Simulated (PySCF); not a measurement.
**[TeO3]-: relaxation and vibrations of the doublet**

The task is one start of a wider search on [TeO3]-: the doublet, built as T-shaped. It is relaxed, tested by its Hessian and followed downhill if it is a saddle.

Computed with PySCF 2.14.0. Level: PBE, basis Te def2-SVPD with ECP28, O def2-SVPD, scalar-relativistic core potentials, no spin–orbit coupling, density fitting.

## (1) Where the work starts

4 atoms, charge -1, spin multiplicity 2.

Bond lengths: Te1–O2 1.850 Å, Te1–O3 1.850 Å, Te1–O4 1.850 Å. Angles: O2–Te1–O3 88.0°, O2–Te1–O4 88.0°, O3–Te1–O4 176.0°.

```xyz
4
charge -1 multiplicity 2
Te    0.0000    0.0000   -0.1780
O     0.0000    0.0000    1.6720
O     1.8489    0.0000   -0.1134
O    -1.8489    0.0000   -0.1134
```

## (2) T-shaped start, doublet: relaxation

The steps below are one call of a driver around PySCF. For each, scf.py gives the equivalent set-up of the SCF; relaxations use the driver's own optimiser. Before each start the driver seeks the lowest SCF state from one or more starting densities and follows internal instabilities, so scf.py alone need not reach the same state.

The program finds C2v symmetry in the start, which this walk keeps.

Contents of scf.py:

```python
from pyscf import gto, scf, dft
mol = gto.M(atom='''
Te     0.000000     0.000000    -0.177958
O      0.000000     0.000000     1.672042
O      1.848900    -0.000000    -0.113358
O     -1.848900     0.000000    -0.113358''',
    basis={'Te': 'def2-SVPD', 'O': 'def2-SVPD'},
    ecp={'Te': 'def2-SVPD'},
    charge=-1, spin=1)
mf = dft.UKS(mol, xc='PBE')
mf.grids.atom_grid = (50, 194)
aux = {'Te': 'def2-universal-JKFIT', 'O': 'def2-universal-JKFIT'}
mf = mf.density_fit(auxbasis=aux)
mf.kernel()
```

After this run come: Is it a minimum? Harmonic modes; Following the imaginary mode; Frequencies.

What does the calculation give? Wanted: minimum; geometry; wavenumbers; dipole moment; highest occupied, lowest empty level; polar-tensor charge of Te1; zero-point energy; ⟨S²⟩.

As calculated:

| quantity | value |
| --- | --- |
| minimum | doublet, C3v |
| geometry | Te–O 1.903 Å (×3); O–Te–O 112.2° (×3) |
| wavenumbers (cm⁻¹) | 226 (e), 232 (a1), 662 (e), 673 (a1) |
| dipole moment (centre of mass) | 2.88 D |
| highest occupied, lowest empty level (either spin) | -1.34, -0.50 eV |
| polar-tensor charge of Te1 | +1.00 e |
| zero-point energy | 16.0 kJ/mol |
| entropy at 298.15 K | 305.3 J/(mol K) |
| ⟨S²⟩ | 0.755 |

**Reading.** From C2v at the start the molecule goes to a C3v minimum. The strongest infrared band lies at 662 cm⁻¹ (e, stretch). Other starts or spin states, not run here, may lie lower. Spin–orbit coupling, left out here, can matter for elements this heavy.

Run times: 4 of the runs behind this (PySCF; inputs of 4 atoms) took 24 to 82 s of wall time each, on 4 threads (processor not recorded).
